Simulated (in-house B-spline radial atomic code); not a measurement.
# Mg⁹⁺: a test of the knot spacing (logarithmic)

How far can the knot spacing (logarithmic) be changed before the Mg⁹⁺ run goes wrong?

Program: in-house B-spline radial atomic code version 1. Level of theory: scalar-relativistic (spin-free one-electron X2C) BHandHLYP, spin-polarised, spherical fractional occupations, Fermi nucleus, basis-set limit. These are calculated values, not measurements, unless marked.

### 1 The atom as given

```
element       : magnesium (Z = 12)
charge        : +9
electrons     : 3
configuration : [He] 2s1
Hamiltonian   : scalar-relativistic (X2C)
nucleus       : Fermi, rms radius 3.057 fm
```

The outer shells:

[He] 2s1
```
[He] core
2s [↑ ]
```

Where spins are not typed, each open shell is filled with up spins first.

A run counts as converged when the orbital gradient is under the tolerance times 12 hartree (or under the basis's noise floor) and the energy moved by less than 1e-8 hartree times the root of its size. Energy differences under 5e-07 hartree are noise.

Settings of the run:

```ini
Z = 12
electrons = 3.0
configuration = [He] 2s1
hamiltonian = x2c
method = bhandhlyp
spin_polarised = True
nucleus = fermi
rms_radius = 3.057
mass_number = 24
atomic_mass = 23.985041689
speed_of_light = 137.035999084
knot_spacing = 0.22
spline_order = 8
gauss_points = 12
box_radius = 6.19
max_iterations = 70
damping = 0.5
damped_steps = 3
diis_vectors = 10
tolerance = 1e-08
start = Thomas-Fermi
```

This reference run was done before. Its total energy is -150.427941 hartree, and its levels are (the highest eight at most):

| orbital | occupation | energy (eV) | <r> (bohr) |
| --- | --- | --- | --- |
| 1s up | 1 | -1670.16 | 0.1288 |
| 1s down | 1 | -1665.97 | 0.1291 |
| 2s up | 1 | -359.78 | 0.5568 |

### 2 Knot spacing (logarithmic) 0.1

Changes to the settings of step 1:

```diff
@@ -11,3 +11,3 @@
 speed_of_light = 137.035999084
-knot_spacing = 0.22
+knot_spacing = 0.1
 spline_order = 8
```

On the command line:

```bash
> python run_scf.py task.json out
```

The settings of every run stand in task.json; they run in order.

Results of the run (chosen fields of its result record, rounded):

```text
status: converged
scf [iteration, energy, orbital gradient]:
  - [1, -149.402152747, 0.326]
  - [2, -150.427623724, 0.00551]
  - [3, -150.427863471, 0.00272]
  - [4, -150.427922106, 0.00134]
  - [5, -150.427941121, 3.29e-05]
  - [6, -150.427941131, 2.15e-06]
  - [7, -150.427941131, 2.34e-08]
energy [hartree]: {"total": -150.427941131, "kinetic": 150.915410817, "nuclear": -312.870304359, "coulomb": 19.9143524212, "exact_exchange": -4.15883592069, "xc": -4.22856408898}
orbitals [hartree, bohr; first row names the columns]:
  - ["name", "occ", "eps", "<r>"]
  - ["1s up", 1.0, -61.377326, 0.12885]
  - ["1s down", 1.0, -61.223139, 0.1291]
  - ["2s up", 1.0, -13.221731, 0.5568]
sum_r [bohr^k]: {"-1": 26.15209, "1": 0.8147442, "2": 0.4064448}
energy_minus_base [hartree]: -1.82882843e-07
```

It took 0.15 s on 1 thread, shared host.

energy_minus_base is the energy less that of the reference run.

### 3 Knot spacing (logarithmic) 0.15

Changes to the settings of step 2:

```diff
@@ -11,3 +11,3 @@
 speed_of_light = 137.035999084
-knot_spacing = 0.1
+knot_spacing = 0.15
 spline_order = 8
```

Main fields:

```text
status: converged
scf [iteration, energy, orbital gradient]:
  - [1, -149.402147989, 0.489]
  - [2, -150.427623649, 0.00823]
  - [3, -150.427863383, 0.00406]
  - [4, -150.427922015, 0.002]
  - [5, -150.42794103, 5.04e-05]
  - [6, -150.427941039, 3.21e-06]
  - [7, -150.427941039, 3.49e-08]
energy [hartree]: {"total": -150.427941039, "kinetic": 150.915410685, "nuclear": -312.870304151, "coulomb": 19.9143524093, "exact_exchange": -4.15883591736, "xc": -4.22856406454}
orbitals [hartree, bohr; first row names the columns]:
  - ["name", "occ", "eps", "<r>"]
  - ["1s up", 1.0, -61.377326, 0.12885]
  - ["1s down", 1.0, -61.223139, 0.1291]
  - ["2s up", 1.0, -13.221731, 0.5568]
sum_r [bohr^k]: {"-1": 26.15209, "1": 0.8147442, "2": 0.4064448}
energy_minus_base [hartree]: -9.09603273e-08
```

Run time: 0.08 s. Hardware: 1 thread, shared host.

### 4 Knot spacing (logarithmic) 0.3

Changes to the settings of step 3:

```diff
@@ -11,3 +11,3 @@
 speed_of_light = 137.035999084
-knot_spacing = 0.15
+knot_spacing = 0.3
 spline_order = 8
```

Main fields:

```text
status: converged
scf [iteration, energy, orbital gradient]:
  - [1, -149.402235275, 0.946]
  - [2, -150.42762314, 0.0162]
  - [3, -150.427862284, 0.00798]
  - [4, -150.427920769, 0.00394]
  - [5, -150.427939734, 9.34e-05]
  - [6, -150.427939743, 5.93e-06]
  - [7, -150.427939743, 6.97e-08]
energy [hartree]: {"total": -150.427939743, "kinetic": 150.915421884, "nuclear": -312.870317894, "coulomb": 19.9143537622, "exact_exchange": -4.15883605844, "xc": -4.22856143759}
orbitals [hartree, bohr; first row names the columns]:
  - ["name", "occ", "eps", "<r>"]
  - ["1s up", 1.0, -61.377326, 0.12885]
  - ["1s down", 1.0, -61.223137, 0.1291]
  - ["2s up", 1.0, -13.221731, 0.5568]
sum_r [bohr^k]: {"-1": 26.15209, "1": 0.8147442, "2": 0.4064448}
energy_minus_base [hartree]: 1.20436991e-06
```

Wall time 0.04 s (1 thread, shared host).

### 5 Knot spacing (logarithmic) 0.4

Changes to the settings of step 4:

```diff
@@ -11,3 +11,3 @@
 speed_of_light = 137.035999084
-knot_spacing = 0.3
+knot_spacing = 0.4
 spline_order = 8
```

Main fields:

```text
status: converged
scf [iteration, energy, orbital gradient]:
  - [1, -149.402104872, 1.27]
  - [2, -150.427613801, 0.0201]
  - [3, -150.427852259, 0.0099]
  - [4, -150.427910565, 0.00489]
  - [5, -150.427929467, 0.000102]
  - [6, -150.427929476, 6.96e-06]
  - [7, -150.427929476, 7.52e-08]
energy [hartree]: {"total": -150.427929476, "kinetic": 150.915392608, "nuclear": -312.870284748, "coulomb": 19.9143470952, "exact_exchange": -4.15883498468, "xc": -4.22854944724}
orbitals [hartree, bohr; first row names the columns]:
  - ["name", "occ", "eps", "<r>"]
  - ["1s up", 1.0, -61.377333, 0.12885]
  - ["1s down", 1.0, -61.223135, 0.1291]
  - ["2s up", 1.0, -13.221723, 0.5568]
sum_r [bohr^k]: {"-1": 26.15209, "1": 0.8147446, "2": 0.406445}
energy_minus_base [hartree]: 1.14715262e-05
```

It took 0.03 s on 1 thread, shared host.

### 6 Knot spacing (logarithmic) 0.55

Changes to the settings of step 5:

```diff
@@ -11,3 +11,3 @@
 speed_of_light = 137.035999084
-knot_spacing = 0.4
+knot_spacing = 0.55
 spline_order = 8
```

Main fields:

```text
status: converged
scf [iteration, energy, orbital gradient]:
  - [1, -149.402049196, 1.72]
  - [2, -150.427152464, 0.0279]
  - [3, -150.4273901, 0.0138]
  - [4, -150.427448209, 0.00679]
  - [5, -150.42746705, 0.000124]
  - [6, -150.427467059, 8.68e-06]
  - [7, -150.427467059, 9.7e-08]
energy [hartree]: {"total": -150.427467059, "kinetic": 150.916362407, "nuclear": -312.870691867, "coulomb": 19.9142314924, "exact_exchange": -4.15879743436, "xc": -4.22857165695}
orbitals [hartree, bohr; first row names the columns]:
  - ["name", "occ", "eps", "<r>"]
  - ["1s up", 1.0, -61.37713, 0.12885]
  - ["1s down", 1.0, -61.222917, 0.1291]
  - ["2s up", 1.0, -13.221746, 0.5568]
sum_r [bohr^k]: {"-1": 26.15212, "1": 0.8147561, "2": 0.4064561}
energy_minus_base [hartree]: 0.000473889126
```

Wall time 0.03 s (1 thread, shared host).

### 7 Knot spacing (logarithmic) 0.75

Changes to the settings of step 6:

```diff
@@ -11,3 +11,3 @@
 speed_of_light = 137.035999084
-knot_spacing = 0.55
+knot_spacing = 0.75
 spline_order = 8
```

Main fields:

```text
status: converged
scf [iteration, energy, orbital gradient]:
  - [1, -149.400231305, 1.98]
  - [2, -150.426411043, 0.0317]
  - [3, -150.426646095, 0.0157]
  - [4, -150.426703573, 0.00773]
  - [5, -150.426722207, 0.000135]
  - [6, -150.426722216, 8.66e-06]
  - [7, -150.426722216, 9.67e-08]
energy [hartree]: {"total": -150.426722216, "kinetic": 150.905788132, "nuclear": -312.858305861, "coulomb": 19.9129507603, "exact_exchange": -4.15866757965, "xc": -4.22848766762}
orbitals [hartree, bohr; first row names the columns]:
  - ["name", "occ", "eps", "<r>"]
  - ["1s up", 1.0, -61.377564, 0.12885]
  - ["1s down", 1.0, -61.223432, 0.1291]
  - ["2s up", 1.0, -13.221224, 0.55687]
sum_r [bohr^k]: {"-1": 26.15109, "1": 0.8148128, "2": 0.406495}
energy_minus_base [hartree]: 0.00121873229
```

It took 0.02 s on 1 thread, shared host.

### 8 Knot spacing (logarithmic) 1

Changes to the settings of step 7:

```diff
@@ -11,3 +11,3 @@
 speed_of_light = 137.035999084
-knot_spacing = 0.75
+knot_spacing = 1.0
 spline_order = 8
```

Main fields:

```text
status: converged
scf [iteration, energy, orbital gradient]:
  - [1, -149.325820701, 2.2]
  - [2, -150.35484305, 0.0321]
  - [3, -150.355081842, 0.0159]
  - [4, -150.355140161, 0.00785]
  - [5, -150.355159037, 0.000154]
  - [6, -150.355159046, 8.54e-06]
  - [7, -150.355159047, 9.67e-08]
energy [hartree]: {"total": -150.355159046, "kinetic": 150.753651687, "nuclear": -312.611951117, "coulomb": 19.8712084501, "exact_exchange": -4.14812809063, "xc": -4.21993997631}
orbitals [hartree, bohr; first row names the columns]:
  - ["name", "occ", "eps", "<r>"]
  - ["1s up", 1.0, -61.355659, 0.12928]
  - ["1s down", 1.0, -61.202224, 0.12952]
  - ["2s up", 1.0, -13.221097, 0.55677]
sum_r [bohr^k]: {"-1": 26.13055, "1": 0.8155727, "2": 0.4069689}
energy_minus_base [hartree]: 0.0727819014
```

It took 0.02 s on 1 thread, shared host.

### 9 Knot spacing (logarithmic) 1.4

Changes to the settings of step 8:

```diff
@@ -11,3 +11,3 @@
 speed_of_light = 137.035999084
-knot_spacing = 1.0
+knot_spacing = 1.4
 spline_order = 8
```

Main fields:

```text
status: converged
scf [iteration, energy, orbital gradient]:
  - [1, -149.096210163, 2.69]
  - [2, -150.09442744, 0.0365]
  - [3, -150.094642811, 0.0181]
  - [4, -150.094695559, 0.00892]
  - [5, -150.094712704, 0.000175]
  - [6, -150.094712713, 8.93e-06]
  - [7, -150.094712713, 1.15e-07]
energy [hartree]: {"total": -150.094712713, "kinetic": 149.874888457, "nuclear": -311.401909838, "coulomb": 19.739413155, "exact_exchange": -4.11554568785, "xc": -4.19155879903}
orbitals [hartree, bohr; first row names the columns]:
  - ["name", "occ", "eps", "<r>"]
  - ["1s up", 1.0, -61.270777, 0.13043]
  - ["1s down", 1.0, -61.120705, 0.13067]
  - ["2s up", 1.0, -13.217811, 0.55684]
sum_r [bohr^k]: {"-1": 26.02948, "1": 0.817936, "2": 0.408673}
energy_minus_base [hartree]: 0.333228235
```

It took 0.02 s on 1 thread, shared host.

### 10 Knot spacing (logarithmic) 2

Changes to the settings of step 9:

```diff
@@ -11,3 +11,3 @@
 speed_of_light = 137.035999084
-knot_spacing = 1.4
+knot_spacing = 2.0
 spline_order = 8
```

Main fields:

```text
status: converged
scf [iteration, energy, orbital gradient]:
  - [1, -149.221601507, 2.74]
  - [2, -150.253606021, 0.0382]
  - [3, -150.253845369, 0.0189]
  - [4, -150.253903842, 0.00933]
  - [5, -150.253922781, 0.000195]
  - [6, -150.25392279, 8.71e-06]
  - [7, -150.25392279, 1.19e-07]
energy [hartree]: {"total": -150.25392279, "kinetic": 150.769008262, "nuclear": -312.487805719, "coulomb": 19.8062330868, "exact_exchange": -4.13272797632, "xc": -4.2086304437}
orbitals [hartree, bohr; first row names the columns]:
  - ["name", "occ", "eps", "<r>"]
  - ["1s up", 1.0, -61.328503, 0.1299]
  - ["1s down", 1.0, -61.176933, 0.13014]
  - ["2s up", 1.0, -13.217917, 0.55694]
sum_r [bohr^k]: {"-1": 26.12031, "1": 0.8169802, "2": 0.4079897}
energy_minus_base [hartree]: 0.174018158
```

Run time: 0.02 s. Hardware: 1 thread, shared host.

### 11 What each setting did

| run | outcome | iterations | energy less the reference (hartree) |
| --- | --- | --- | --- |
| reference | converged | 7 | 0 |
| knot spacing (logarithmic) 0.1 | converged | 7 | below noise |
| knot spacing (logarithmic) 0.15 | converged | 7 | below noise |
| knot spacing (logarithmic) 0.3 | converged | 7 | +1.2e-06 |
| knot spacing (logarithmic) 0.4 | converged | 7 | +1.15e-05 |
| knot spacing (logarithmic) 0.55 | converged | 7 | +0.000474 |
| knot spacing (logarithmic) 0.75 | converged | 7 | +0.00122 |
| knot spacing (logarithmic) 1 | converged | 7 | +0.0728 |
| knot spacing (logarithmic) 1.4 | converged | 7 | +0.333 |
| knot spacing (logarithmic) 2 | converged | 7 | +0.174 |

**Reading.** Of 9 changed inputs, 3 gave the reference energy within 1e-05 hartree and 6 converged to another value. The worst converged miss is +0.333 hartree (knot spacing (logarithmic) 1.4): knots so far apart cannot follow the orbitals.
